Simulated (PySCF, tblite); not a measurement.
# C₂H₃FOSSe, a complex of two parts: infrared bands, NMR shifts, interaction energy and electronic excitations, part 3 of 3

tblite 0.8.0 and PySCF 2.14.0. Atoms count from 0, parts from 1. The steps go on from the part before.

## 7. Interaction energy: MP2/aug-cc-pVDZ

The job: settings as JSON, then the geometry in Å.

```
{"job": {"kind": "inter", "xc": "MP2", "basis": "aug-cc-pVDZ"}, "charge": 0, "multiplicity": 1, "parts": [{"atoms": "0-5", "charge": 0, "multiplicity": 1}, {"atoms": "6-8", "charge": 0, "multiplicity": 1}]}
C     -0.559737     0.150930    -0.002311
Se     1.111141     1.133103     0.141838
F      2.117430    -0.386885     0.331940
H     -0.696934    -0.435848     0.902624
H     -1.360820     0.875398    -0.113624
H     -0.508428    -0.495747    -0.874821
O     -0.271201     3.619849     2.392905
C     -0.302774     3.699044     1.243609
S     -0.379390     3.833718    -0.292534
```

Method: MP2/aug-cc-pVDZ interaction energy, counterpoise and uncorrected, gas phase.

Output:

```text
part 1, own basis, geometry of the cluster
final grid: 52008 points
cycle   1  E = -2538.7927794941  dE = -8.571e-01  |g| = 4.771e-01  |ddm| = 3.842e+00
cycle   2  E = -2538.8330985092  dE = -4.032e-02  |g| = 3.377e-01  |ddm| = 1.074e+00
cycle   3  E = -2538.8533348063  dE = -2.024e-02  |g| = 4.733e-02  |ddm| = 4.025e-01
cycle   4  E = -2538.8541624811  dE = -8.277e-04  |g| = 1.368e-02  |ddm| = 1.093e-01
cycle   5  E = -2538.8542361772  dE = -7.370e-05  |g| = 3.592e-03  |ddm| = 3.033e-02
cycle   6  E = -2538.8542439674  dE = -7.790e-06  |g| = 1.214e-03  |ddm| = 9.803e-03
cycle   7  E = -2538.8542451810  dE = -1.214e-06  |g| = 4.311e-04  |ddm| = 4.397e-03
cycle   8  E = -2538.8542453510  dE = -1.701e-07  |g| = 1.303e-04  |ddm| = 1.621e-03
cycle   9  E = -2538.8542453684  dE = -1.732e-08  |g| = 3.321e-05  |ddm| = 5.736e-04
cycle  10  E = -2538.8542453695  dE = -1.112e-09  |g| = 1.049e-05  |ddm| = 1.390e-04
cycle  11  E = -2538.8542453696  dE = -9.641e-11  |g| = 3.090e-06  |ddm| = 3.997e-05
converged SCF energy = -2538.8542453696

part 2, own basis, geometry of the cluster
final grid: 34168 points
cycle   1  E = -510.1999526744  dE =  6.731e-01  |g| = 6.475e-01  |ddm| = 3.215e+00
cycle   2  E = -510.2441655077  dE = -4.421e-02  |g| = 5.239e-01  |ddm| = 1.525e+00
cycle   3  E = -510.2986182815  dE = -5.445e-02  |g| = 4.597e-02  |ddm| = 6.999e-01
cycle   4  E = -510.2991830449  dE = -5.648e-04  |g| = 2.262e-02  |ddm| = 1.018e-01
cycle   5  E = -510.2993231410  dE = -1.401e-04  |g| = 4.306e-03  |ddm| = 4.114e-02
cycle   6  E = -510.2993320659  dE = -8.925e-06  |g| = 1.585e-03  |ddm| = 1.073e-02
cycle   7  E = -510.2993333623  dE = -1.296e-06  |g| = 3.833e-04  |ddm| = 5.131e-03
cycle   8  E = -510.2993334611  dE = -9.877e-08  |g| = 8.717e-05  |ddm| = 1.785e-03
cycle   9  E = -510.2993334658  dE = -4.718e-09  |g| = 1.422e-05  |ddm| = 3.777e-04
cycle  10  E = -510.2993334659  dE = -1.206e-10  |g| = 3.717e-06  |ddm| = 5.103e-05
converged SCF energy = -510.2993334659

part 1, own basis, relaxed alone
final grid: 52008 points
cycle   1  E = -2538.7934070330  dE = -8.520e-01  |g| = 4.759e-01  |ddm| = 3.845e+00
cycle   2  E = -2538.8337404630  dE = -4.033e-02  |g| = 3.357e-01  |ddm| = 1.072e+00
cycle   3  E = -2538.8537532697  dE = -2.001e-02  |g| = 4.735e-02  |ddm| = 4.012e-01
cycle   4  E = -2538.8545771709  dE = -8.239e-04  |g| = 1.359e-02  |ddm| = 1.090e-01
cycle   5  E = -2538.8546497624  dE = -7.259e-05  |g| = 3.569e-03  |ddm| = 3.014e-02
cycle   6  E = -2538.8546573482  dE = -7.586e-06  |g| = 1.197e-03  |ddm| = 9.687e-03
cycle   7  E = -2538.8546585066  dE = -1.158e-06  |g| = 4.209e-04  |ddm| = 4.303e-03
cycle   8  E = -2538.8546586665  dE = -1.598e-07  |g| = 1.280e-04  |ddm| = 1.567e-03
cycle   9  E = -2538.8546586830  dE = -1.653e-08  |g| = 3.244e-05  |ddm| = 5.602e-04
cycle  10  E = -2538.8546586841  dE = -1.073e-09  |g| = 1.012e-05  |ddm| = 1.361e-04
cycle  11  E = -2538.8546586842  dE = -1.046e-10  |g| = 2.986e-06  |ddm| = 3.866e-05
converged SCF energy = -2538.8546586842

part 2, own basis, relaxed alone
final grid: 34168 points
cycle   1  E = -510.2000337350  dE =  6.796e-01  |g| = 6.466e-01  |ddm| = 3.218e+00
cycle   2  E = -510.2439637217  dE = -4.393e-02  |g| = 5.236e-01  |ddm| = 1.522e+00
cycle   3  E = -510.2982414284  dE = -5.428e-02  |g| = 4.614e-02  |ddm| = 6.987e-01
cycle   4  E = -510.2988053240  dE = -5.639e-04  |g| = 2.264e-02  |ddm| = 1.018e-01
cycle   5  E = -510.2989456440  dE = -1.403e-04  |g| = 4.279e-03  |ddm| = 4.119e-02
cycle   6  E = -510.2989543522  dE = -8.708e-06  |g| = 1.553e-03  |ddm| = 1.062e-02
cycle   7  E = -510.2989555892  dE = -1.237e-06  |g| = 3.792e-04  |ddm| = 5.004e-03
cycle   8  E = -510.2989556844  dE = -9.518e-08  |g| = 8.664e-05  |ddm| = 1.749e-03
cycle   9  E = -510.2989556889  dE = -4.567e-09  |g| = 1.368e-05  |ddm| = 3.726e-04
cycle  10  E = -510.2989556890  dE = -1.079e-10  |g| = 3.543e-06  |ddm| = 4.949e-05
converged SCF energy = -510.2989556890

cluster
final grid: 10280 points
cycle   1  E = -3049.1454943043  dE = -6.993e-03  |g| = 3.303e-02  |ddm| = 9.067e-01
cycle   2  E = -3049.1461939945  dE = -6.997e-04  |g| = 1.685e-02  |ddm| = 1.425e-01
cycle   3  E = -3049.1463141202  dE = -1.201e-04  |g| = 8.240e-03  |ddm| = 3.561e-02
cycle   4  E = -3049.1463594645  dE = -4.534e-05  |g| = 2.650e-03  |ddm| = 2.524e-02
cycle   5  E = -3049.1463655851  dE = -6.121e-06  |g| = 1.039e-03  |ddm| = 9.294e-03
cycle   6  E = -3049.1463669622  dE = -1.377e-06  |g| = 4.751e-04  |ddm| = 5.326e-03
cycle   7  E = -3049.1463671716  dE = -2.094e-07  |g| = 2.293e-04  |ddm| = 1.617e-03
cycle   8  E = -3049.1463672580  dE = -8.642e-08  |g| = 7.628e-05  |ddm| = 1.451e-03
cycle   9  E = -3049.1463672694  dE = -1.133e-08  |g| = 2.929e-05  |ddm| = 5.278e-04
cycle  10  E = -3049.1463672707  dE = -1.373e-09  |g| = 1.319e-05  |ddm| = 1.784e-04
cycle  11  E = -3049.1463672709  dE = -2.024e-10  |g| = 5.456e-06  |ddm| = 7.121e-05
converged SCF energy = -3049.1463672709

part 1 in the basis of the cluster
final grid: 10280 points
cycle   1  E = -2538.8549138245  dE = -6.667e-04  |g| = 4.642e-03  |ddm| = 5.966e-01
cycle   2  E = -2538.8549214256  dE = -7.601e-06  |g| = 6.087e-04  |ddm| = 7.045e-02
cycle   3  E = -2538.8549215913  dE = -1.657e-07  |g| = 1.183e-04  |ddm| = 1.040e-02
cycle   4  E = -2538.8549215957  dE = -4.432e-09  |g| = 4.423e-05  |ddm| = 5.526e-04
cycle   5  E = -2538.8549215966  dE = -9.022e-10  |g| = 2.026e-05  |ddm| = 1.708e-04
converged SCF energy = -2538.8549215966

part 2 in the basis of the cluster
final grid: 10280 points
cycle   1  E = -510.2996943743  dE = -3.595e-04  |g| = 3.928e-03  |ddm| = 5.102e-01
cycle   2  E = -510.2997004985  dE = -6.124e-06  |g| = 5.989e-04  |ddm| = 6.569e-02
cycle   3  E = -510.2997006696  dE = -1.711e-07  |g| = 1.286e-04  |ddm| = 1.116e-02
cycle   4  E = -510.2997006741  dE = -4.477e-09  |g| = 6.072e-05  |ddm| = 4.012e-04
cycle   5  E = -510.2997006755  dE = -1.451e-09  |g| = 1.433e-05  |ddm| = 2.140e-04
cycle   6  E = -510.2997006758  dE = -2.427e-10  |g| = 9.152e-06  |ddm| = 5.122e-05
converged SCF energy = -510.2997006758

Interaction energy (kcal/mol)
  counterpoise       -0.897
  uncorrected        -3.383
  dispersion part     0.000
  deformation        -0.002
  binding            -0.899

Decomposition of the uncorrected value (kcal/mol)
  electrostatic      -7.656
  Pauli              17.120
  orbital            -4.936
  dispersion          0.000
  correlation        -7.910

Charge of each part in the cluster: -0.019 0.019
```

Run time: 13 s. Hardware: 1 thread of Arm Neoverse V2, shared host; peak memory 0.54 GiB.

Counterpoise interaction energy: -0.90 kcal/mol.

## 8. Counterpoise and decomposition: minimum 2 of the search, PBE0-D3(BJ)/def2-SVPD

The job: settings as JSON, then the geometry in Å.

```
{"job": {"kind": "inter", "xc": "PBE0", "basis": "def2-SVPD", "disp": "d3bj"}, "charge": 0, "multiplicity": 1, "parts": [{"atoms": "0-5", "charge": 0, "multiplicity": 1}, {"atoms": "6-8", "charge": 0, "multiplicity": 1}]}
C     -0.598972    -0.141006     0.077174
Se     0.964722     0.739362    -0.662869
F      2.134402    -0.225066     0.368079
H     -0.639182     0.052405     1.146357
H     -1.467201     0.278507    -0.419602
H     -0.523848    -1.208296    -0.115945
O     -0.661679     2.148635    -2.141410
C     -0.600317     3.030437    -2.890399
S     -0.531853     4.199132    -3.883467
```

Method: PBE0-D3(BJ)/def2-SVPD interaction energy, counterpoise and uncorrected, gas phase.

Output:

```text
part 1, own basis, geometry of the cluster
coarse grid: 25232 points
cycle   1  E = -2540.4155313306  dE = -8.393e-01  |g| = 5.011e-01  |ddm| = 2.637e+00
cycle   2  E = -2540.2669173600  dE =  1.486e-01  |g| = 1.038e+00  |ddm| = 1.047e+00
cycle   3  E = -2540.4621899319  dE = -1.953e-01  |g| = 7.590e-02  |ddm| = 6.946e-01
cycle   4  E = -2540.4630391246  dE = -8.492e-04  |g| = 3.521e-02  |ddm| = 9.675e-02
cycle   5  E = -2540.4633231266  dE = -2.840e-04  |g| = 7.074e-03  |ddm| = 4.177e-02
cycle   6  E = -2540.4633385931  dE = -1.547e-05  |g| = 8.990e-04  |ddm| = 8.404e-03
cycle   7  E = -2540.4633387421  dE = -1.491e-07  |g| = 2.313e-04  |ddm| = 1.360e-03
final grid: 52008 points
cycle   8  E = -2540.4633340427  dE = -4.299e-08  |g| = 2.156e-04  |ddm| = 1.550e-03
cycle   9  E = -2540.4633340436  dE = -8.367e-10  |g| = 2.051e-04  |ddm| = 4.155e-04
cycle  10  E = -2540.4633340488  dE = -5.254e-09  |g| = 4.908e-05  |ddm| = 1.868e-04
cycle  11  E = -2540.4633340492  dE = -4.220e-10  |g| = 9.911e-06  |ddm| = 3.909e-05
converged SCF energy = -2540.4633340492

part 2, own basis, geometry of the cluster
coarse grid: 3800 points
cycle   1  E = -510.9499184307  dE =  5.432e-01  |g| = 5.836e-01  |ddm| = 2.372e+00
cycle   2  E = -510.6397491780  dE =  3.102e-01  |g| = 1.404e+00  |ddm| = 1.196e+00
cycle   3  E = -511.0104530601  dE = -3.707e-01  |g| = 1.549e-01  |ddm| = 9.261e-01
cycle   4  E = -511.0164041662  dE = -5.951e-03  |g| = 6.660e-02  |ddm| = 2.358e-01
cycle   5  E = -511.0176734389  dE = -1.269e-03  |g| = 7.988e-03  |ddm| = 7.238e-02
cycle   6  E = -511.0176899042  dE = -1.647e-05  |g| = 1.475e-03  |ddm| = 9.969e-03
cycle   7  E = -511.0176904835  dE = -5.793e-07  |g| = 8.572e-05  |ddm| = 1.679e-03
final grid: 34168 points
cycle   8  E = -511.0751259734  dE =  2.348e-06  |g| = 9.041e-03  |ddm| = 4.863e-02
cycle   9  E = -511.0750874723  dE =  3.850e-05  |g| = 1.686e-02  |ddm| = 1.789e-02
cycle  10  E = -511.0751411405  dE = -5.367e-05  |g| = 1.593e-03  |ddm| = 1.132e-02
cycle  11  E = -511.0751417193  dE = -5.789e-07  |g| = 6.036e-04  |ddm| = 2.171e-03
cycle  12  E = -511.0751418251  dE = -1.057e-07  |g| = 1.803e-05  |ddm| = 6.186e-04
cycle  13  E = -511.0751418251  dE = -7.049e-11  |g| = 3.303e-06  |ddm| = 2.158e-05
converged SCF energy = -511.0751418251

part 1, own basis, relaxed alone: E = -2540.4636125853 (as before)

part 2, own basis, relaxed alone: E = -511.0753155282 (as before)

cluster
final grid: 86168 points
cycle   1  E = -3051.5399857329  dE = -8.655e-03  |g| = 3.962e-02  |ddm| = 8.958e-01
cycle   2  E = -3051.5387484989  dE =  1.237e-03  |g| = 8.667e-02  |ddm| = 1.426e-01
cycle   3  E = -3051.5404665776  dE = -1.718e-03  |g| = 8.927e-03  |ddm| = 7.668e-02
cycle   4  E = -3051.5404776727  dE = -1.110e-05  |g| = 5.515e-03  |ddm| = 1.280e-02
cycle   5  E = -3051.5404834419  dE = -5.769e-06  |g| = 1.381e-03  |ddm| = 4.947e-03
cycle   6  E = -3051.5404838722  dE = -4.303e-07  |g| = 3.345e-04  |ddm| = 2.057e-03
cycle   7  E = -3051.5404838996  dE = -2.736e-08  |g| = 1.133e-04  |ddm| = 4.860e-04
cycle   8  E = -3051.5404839028  dE = -3.230e-09  |g| = 1.626e-05  |ddm| = 1.334e-04
cycle   9  E = -3051.5404839029  dE = -9.459e-11  |g| = 4.111e-06  |ddm| = 3.467e-05
converged SCF energy = -3051.5404839029

part 1 in the basis of the cluster
final grid: 86168 points
cycle   1  E = -2540.4641533195  dE = -8.196e-04  |g| = 1.496e-03  |ddm| = 5.858e-01
cycle   2  E = -2540.4641540260  dE = -7.065e-07  |g| = 4.638e-04  |ddm| = 1.969e-02
cycle   3  E = -2540.4641540610  dE = -3.498e-08  |g| = 2.245e-04  |ddm| = 1.137e-03
cycle   4  E = -2540.4641540701  dE = -9.073e-09  |g| = 1.396e-04  |ddm| = 3.865e-04
cycle   5  E = -2540.4641540736  dE = -3.483e-09  |g| = 2.931e-05  |ddm| = 1.113e-04
cycle   6  E = -2540.4641540737  dE = -1.310e-10  |g| = 3.519e-06  |ddm| = 3.025e-05
converged SCF energy = -2540.4641540737

part 2 in the basis of the cluster
final grid: 86168 points
cycle   1  E = -511.0760822391  dE = -9.401e-04  |g| = 1.977e-03  |ddm| = 6.022e-01
cycle   2  E = -511.0760829605  dE = -7.214e-07  |g| = 1.618e-03  |ddm| = 1.845e-02
cycle   3  E = -511.0760833885  dE = -4.280e-07  |g| = 9.283e-04  |ddm| = 2.424e-03
cycle   4  E = -511.0760835998  dE = -2.113e-07  |g| = 1.078e-04  |ddm| = 1.049e-03
cycle   5  E = -511.0760836026  dE = -2.809e-09  |g| = 4.444e-05  |ddm| = 2.145e-04
cycle   6  E = -511.0760836030  dE = -3.921e-10  |g| = 1.681e-05  |ddm| = 5.211e-05
converged SCF energy = -511.0760836030

Interaction energy (kcal/mol)
  counterpoise       -1.411
  uncorrected        -2.516
  dispersion part    -1.256
  deformation         0.281
  binding            -1.130

Decomposition of the uncorrected value (kcal/mol)
  electrostatic      -7.136
  Pauli              11.619
  orbital            -5.744
  dispersion         -1.256

Charge of each part in the cluster: -0.026 0.026
```

Run time: 22 s. Hardware: 1 thread of Arm Neoverse V2, shared host; peak memory 0.59 GiB.

In short: -1.41 kcal/mol with counterpoise, basis-set superposition error 1.11.

## 9. Nuclear shieldings: minimum 2 of the search, PBE0/pcSseg-1

The job: settings as JSON, then the geometry in Å.

```
{"job": {"kind": "nmr", "xc": "PBE0", "basis": "pcSseg-1", "pop": false}, "charge": 0, "multiplicity": 1, "parts": [{"atoms": "0-5", "charge": 0, "multiplicity": 1}, {"atoms": "6-8", "charge": 0, "multiplicity": 1}]}
C     -0.598972    -0.141006     0.077174
Se     0.964722     0.739362    -0.662869
F      2.134402    -0.225066     0.368079
H     -0.639182     0.052405     1.146357
H     -1.467201     0.278507    -0.419602
H     -0.523848    -1.208296    -0.115945
O     -0.661679     2.148635    -2.141410
C     -0.600317     3.030437    -2.890399
S     -0.531853     4.199132    -3.883467
```

With the program's defaults for keys left out, this is: GIAO PBE0/pcSseg-1 NMR shielding, non-relativistic, gas phase.

Output:

```text
coarse grid: 41904 points
cycle   1  E = -3051.6999424742  dE = -3.239e-01  |g| = 1.054e+00  |ddm| = 3.015e+00
cycle   2  E = -3051.3394759032  dE =  3.605e-01  |g| = 1.723e+00  |ddm| = 1.353e+00
cycle   3  E = -3051.8116900914  dE = -4.722e-01  |g| = 3.155e-01  |ddm| = 1.034e+00
cycle   4  E = -3051.8232225279  dE = -1.153e-02  |g| = 1.759e-01  |ddm| = 2.959e-01
cycle   5  E = -3051.8299974186  dE = -6.775e-03  |g| = 4.983e-02  |ddm| = 1.681e-01
cycle   6  E = -3051.8304768477  dE = -4.794e-04  |g| = 1.037e-02  |ddm| = 3.729e-02
cycle   7  E = -3051.8304965431  dE = -1.970e-05  |g| = 3.916e-03  |ddm| = 1.030e-02
cycle   8  E = -3051.8304999497  dE = -3.407e-06  |g| = 9.726e-04  |ddm| = 3.615e-03
final grid: 86168 points
cycle   9  E = -3051.8305196052  dE =  2.412e-07  |g| = 1.529e-03  |ddm| = 2.274e-03
cycle  10  E = -3051.8305187455  dE =  8.597e-07  |g| = 2.466e-03  |ddm| = 3.116e-03
cycle  11  E = -3051.8305201220  dE = -1.377e-06  |g| = 2.164e-04  |ddm| = 1.940e-03
cycle  12  E = -3051.8305201340  dE = -1.202e-08  |g| = 4.327e-05  |ddm| = 2.205e-04
cycle  13  E = -3051.8305201344  dE = -3.179e-10  |g| = 2.229e-05  |ddm| = 4.393e-05
converged SCF energy = -3051.8305201344

GIAO shielding tensors (ppm)
atom      isotropic    diamagn.    paramagn.     s11        s22        s33       span
  0 C      156.935     247.614     -90.679    123.355    171.763    175.687     52.333
  1 Se    -301.273    2994.615   -3295.888  -3084.320    116.845   2063.657   5147.977
  2 F      570.023     473.931      96.092    355.197    421.437    933.435    578.238
  3 H       27.970      28.732      -0.761     23.442     26.233     34.237     10.795
  4 H       29.648      28.343       1.305     24.851     27.857     36.238     11.387
  5 H       28.015      28.675      -0.660     23.467     26.257     34.321     10.854
  6 O       92.081     399.178    -307.097    -76.424    -65.528    418.196    494.619
  7 C       26.927     263.359    -236.432   -106.131   -105.764    292.675    398.806
  8 S      773.809    1056.314    -282.505    624.740    629.724   1066.961    442.221

== part 1 alone, relaxed ==
coarse grid: 25232 points
cycle   1  E = -2540.5140634499  dE = -9.264e-01  |g| = 8.806e-01  |ddm| = 2.293e+00
cycle   2  E = -2540.3459940062  dE =  1.681e-01  |g| = 1.244e+00  |ddm| = 1.054e+00
cycle   3  E = -2540.5682211692  dE = -2.222e-01  |g| = 2.853e-01  |ddm| = 8.463e-01
cycle   4  E = -2540.5812650952  dE = -1.304e-02  |g| = 6.264e-02  |ddm| = 1.729e-01
cycle   5  E = -2540.5817464480  dE = -4.814e-04  |g| = 1.713e-02  |ddm| = 5.751e-02
cycle   6  E = -2540.5818242776  dE = -7.783e-05  |g| = 4.249e-03  |ddm| = 1.893e-02
cycle   7  E = -2540.5818281143  dE = -3.837e-06  |g| = 6.432e-04  |ddm| = 3.360e-03
final grid: 52008 points
cycle   8  E = -2540.5817955574  dE = -4.789e-08  |g| = 7.504e-04  |ddm| = 1.373e-03
cycle   9  E = -2540.5817954788  dE =  7.868e-08  |g| = 1.043e-03  |ddm| = 1.201e-03
cycle  10  E = -2540.5817956289  dE = -1.501e-07  |g| = 1.952e-04  |ddm| = 6.343e-04
cycle  11  E = -2540.5817956348  dE = -5.952e-09  |g| = 1.322e-05  |ddm| = 1.343e-04
cycle  12  E = -2540.5817956349  dE = -3.638e-11  |g| = 3.750e-06  |ddm| = 1.429e-05
converged SCF energy = -2540.5817956349

GIAO shielding tensors (ppm)
atom      isotropic    diamagn.    paramagn.     s11        s22        s33       span
  0 C      152.644     248.031     -95.386    118.554    166.056    173.322     54.768
  1 Se    -664.874    2994.184   -3659.059  -4023.648    -15.339   2044.364   6068.011
  2 F      631.023     473.129     157.894    360.925    417.083   1115.060    754.134
  3 H       27.473      28.725      -1.252     23.010     26.311     33.097     10.087
  4 H       29.341      28.596       0.745     24.842     26.130     37.052     12.210
  5 H       27.502      28.726      -1.224     23.059     26.334     33.112     10.053

== part 2 alone, relaxed ==
coarse grid: 3800 points
cycle   1  E = -511.1471634760  dE =  5.637e-01  |g| = 6.079e-01  |ddm| = 1.923e+00
cycle   2  E = -510.8347413420  dE =  3.124e-01  |g| = 1.434e+00  |ddm| = 1.002e+00
cycle   3  E = -511.2090882030  dE = -3.743e-01  |g| = 1.664e-01  |ddm| = 7.810e-01
cycle   4  E = -511.2158327091  dE = -6.745e-03  |g| = 7.250e-02  |ddm| = 2.152e-01
cycle   5  E = -511.2172083978  dE = -1.376e-03  |g| = 8.948e-03  |ddm| = 6.478e-02
cycle   6  E = -511.2172262707  dE = -1.787e-05  |g| = 2.293e-03  |ddm| = 8.896e-03
cycle   7  E = -511.2172275677  dE = -1.297e-06  |g| = 1.127e-04  |ddm| = 2.037e-03
final grid: 34168 points
cycle   8  E = -511.2477157927  dE =  3.525e-06  |g| = 1.009e-02  |ddm| = 1.333e-02
cycle   9  E = -511.2476688404  dE =  4.695e-05  |g| = 1.906e-02  |ddm| = 1.426e-02
cycle  10  E = -511.2477327909  dE = -6.395e-05  |g| = 2.008e-03  |ddm| = 9.515e-03
cycle  11  E = -511.2477336996  dE = -9.086e-07  |g| = 5.663e-04  |ddm| = 2.071e-03
cycle  12  E = -511.2477337894  dE = -8.980e-08  |g| = 2.960e-05  |ddm| = 5.392e-04
cycle  13  E = -511.2477337896  dE = -2.606e-10  |g| = 6.121e-06  |ddm| = 3.570e-05
converged SCF energy = -511.2477337896

GIAO shielding tensors (ppm)
atom      isotropic    diamagn.    paramagn.     s11        s22        s33       span
  0 O       77.754     399.867    -322.113    -91.023    -91.019    415.304    506.327
  1 C       25.512     262.682    -237.170   -106.386   -106.385    289.307    395.693
  2 S      785.835    1056.493    -270.658    647.837    647.840   1061.828    413.992
```

Run time: 16 s. Hardware: 1 thread of Arm Neoverse V2, shared host; peak memory 0.9 GiB.

In short: δ C7 160.0, C0 30.0, Se1 2060, F2 -399.1, H3 3.75, H5 3.70 ppm.

## 10. Side by side

Energies in kcal/mol, with wall time:

| run | counterpoise | BSSE | electrostatic | Pauli | orbital | dispersion | correlation | time |
| --- | --- | --- | --- | --- | --- | --- | --- | --- |
| PBE0-D3(BJ)/def2-SVPD | -2.47 | 1.14 | -7.13 | 13.16 | -7.53 | -2.11 | – | 24 s |
| MP2/aug-cc-pVDZ | -0.90 | 2.49 | -7.66 | 17.12 | -4.94 | – | -7.91 | 13 s |
| minimum 2 of the search, PBE0-D3(BJ)/def2-SVPD | -1.41 | 1.11 | -7.14 | 11.62 | -5.74 | -1.26 | – | 22 s |

## 11. Summary of results

What follows sums up all 3 parts.

| quantity | value |
| --- | --- |
| binding energy (GFN2-xTB) | -2.63 kcal/mol |
| strongest single infrared mode (GFN2-xTB) | 2187 cm⁻¹ |
| $^{13}$C shifts against TMS (PBE0/pcSseg-1) | 164.1, 30.4 ppm |
| $^{1}$H shifts against TMS (PBE0/pcSseg-1) | 3.92, 3.86, 2.51 ppm |
| $^{77}$Se shifts against Me2Se (PBE0/pcSseg-1) | 1946 ppm |
| $^{19}$F shifts against CFCl3 (PBE0/pcSseg-1) | -363.2 ppm |
| $^{17}$O shifts against H2O (PBE0/pcSseg-1) | 276.4 ppm |
| $^{33}$S shifts against CS2 (PBE0/pcSseg-1) | -260 ppm |
| largest proton shift on binding | H3, -0.39 ppm |
| interaction energy, counterpoise (PBE0-D3(BJ)/def2-SVPD) | -2.47 kcal/mol |
| superposition error | 1.14 kcal/mol |
| binding energy (with deformation) | -2.41 kcal/mol |
| ΔG of binding, 298 K, 1 atm (xTB thermal terms) | +7.0 kcal/mol |
| lowest singlet (B3LYP/def2-SVPD) | 3.11 eV (399 nm), f = 0.001 |
| brightest single state of those computed | state 3, 4.22 eV, f = 0.040 |
| lowest triplet | 2.31 eV |
| range of the interaction energy over the runs of this table | -2.47 to -0.90 kcal/mol |

What this shows: At its xTB geometry the search ends with the contact Se1···S8 (chalcogen bond, 3.12 Å); 4 starts can't prove it the lowest minimum. No mode is imaginary at GFN2-xTB; the softest lies at 15 cm⁻¹. At PBE0/pcSseg-1: The widest tensor belongs to Se1: span 4771 ppm, with a paramagnetic part of -3184 ppm. On binding (GIAO PBE0/pcSseg-1 NMR shielding, non-relativistic, gas phase), H3 moves most among the protons, 0.39 ppm upfield. The attractive terms split as orbital 45 %, electrostatic 43 %, dispersion 13 %, against 13.16 kcal/mol of Pauli repulsion. The terms sum to the uncorrected energy, so the orbital term holds the superposition error. With harmonic xTB thermal terms the free energy of binding in the gas phase is about +7.0 kcal/mol; soft modes make that rough. The geometry is that of tight binding, not a minimum at this level, so the binding values are rough. A part with a negative deformation was relaxed at another level. The interaction energy runs from -2.47 (PBE0-D3(BJ)/def2-SVPD) to -0.90 kcal/mol (MP2/aug-cc-pVDZ). Spin-orbit coupling is left out, which matters for shieldings and couplings at and beside the heavy atoms.
